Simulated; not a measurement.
Born–Oppenheimer molecular dynamics of a periodic cell of 15 atoms, V$_{2}$Cu$_{5}$Te$_{6}$Se$_{2}$ (host VCu3Te3Se, host structure R3m, one Cu atom removed), cell charge -1. It goes on from the last frame of an earlier run, with new velocities.

The calculation used DFT PBE, scalar-relativistic, plane waves, PAW. Settings: cutoff 420 eV, k mesh 1x1x1, fermi-dirac smearing 0.05 eV, no spin polarisation.

```json
{
  "ensemble": "NVT, Nosé–Hoover chain",
  "time step": "3 fs",
  "steps asked": "150",
  "set temperature": "650 K",
  "thermostat": "time constant 100 fs, chain length 3",
  "seed": "409154"
}
```

First frame:

```xyz
15
Lattice="-4.1234 -2.3806 6.9080 4.1234 -2.3806 6.9080 0.0000 4.7613 6.9080" Properties=species:S:1:pos:R:3
V 0.151 -0.008 0.015
Cu -2.336 -0.776 8.668
Cu 1.672 -1.380 8.485
Cu 0.319 2.454 8.847
Te 0.812 2.368 6.375
Te 2.122 -1.651 5.968
Te -2.131 -0.748 6.116
Se -0.084 0.093 2.229
V -0.176 -0.079 10.319
Cu -1.989 1.567 11.929
Cu -0.116 -2.472 11.926
Te -0.538 -2.405 9.511
Te -2.034 1.526 9.561
Te 2.127 0.703 9.758
Se -0.137 -0.156 12.493
```

**Question.** What does the run give?

**Answer.** The run went to its last step.

```yaml
steps_done: 150
time_covered: 450 fs
mean_temperature_over_the_second_half: 653 K
spread_of_the_potential_energy_over_the_second_half: 11.1 meV per atom
mean_potential_energy_of_the_second_half_above_the_start: 58.0 meV per atom
```

The conserved energy stayed within 0.14 meV per atom of its start (net change 0.14 meV per atom), so the integration is sound. A run of 0.45 ps of so small a system gives no equilibrium averages. Limits of this set-up: coarse k mesh, magnetic elements without spin, charged cell in a uniform background, uncorrected.

**Question.** What happens to the structure?

**Answer.** Mean squared displacements from the first frame to the last, about the centre of mass: V 0.12 Å², Cu 0.48 Å², Te 0.31 Å², Se 0.23 Å². The details hang on the random start.

**Question.** How do temperature and energy run in time?

**Answer.** 
```tsv
time (fs)	T (K)	potential energy less start (eV)	conserved less start (meV/atom)
0.0	650	0.000	0.00
36.0	578	0.131	0.04
72.0	426	0.432	0.05
108.0	509	0.382	0.02
144.0	688	0.314	0.01
180.0	609	0.704	0.12
216.0	726	0.642	0.09
252.0	704	0.732	0.09
288.0	706	0.738	0.09
324.0	571	0.969	0.06
360.0	517	1.089	0.08
396.0	760	0.734	0.08
432.0	669	0.956	0.10
```

The run took 10 min on 1 thread of Arm Neoverse V2 (shared host), peak memory 0.64 GiB.
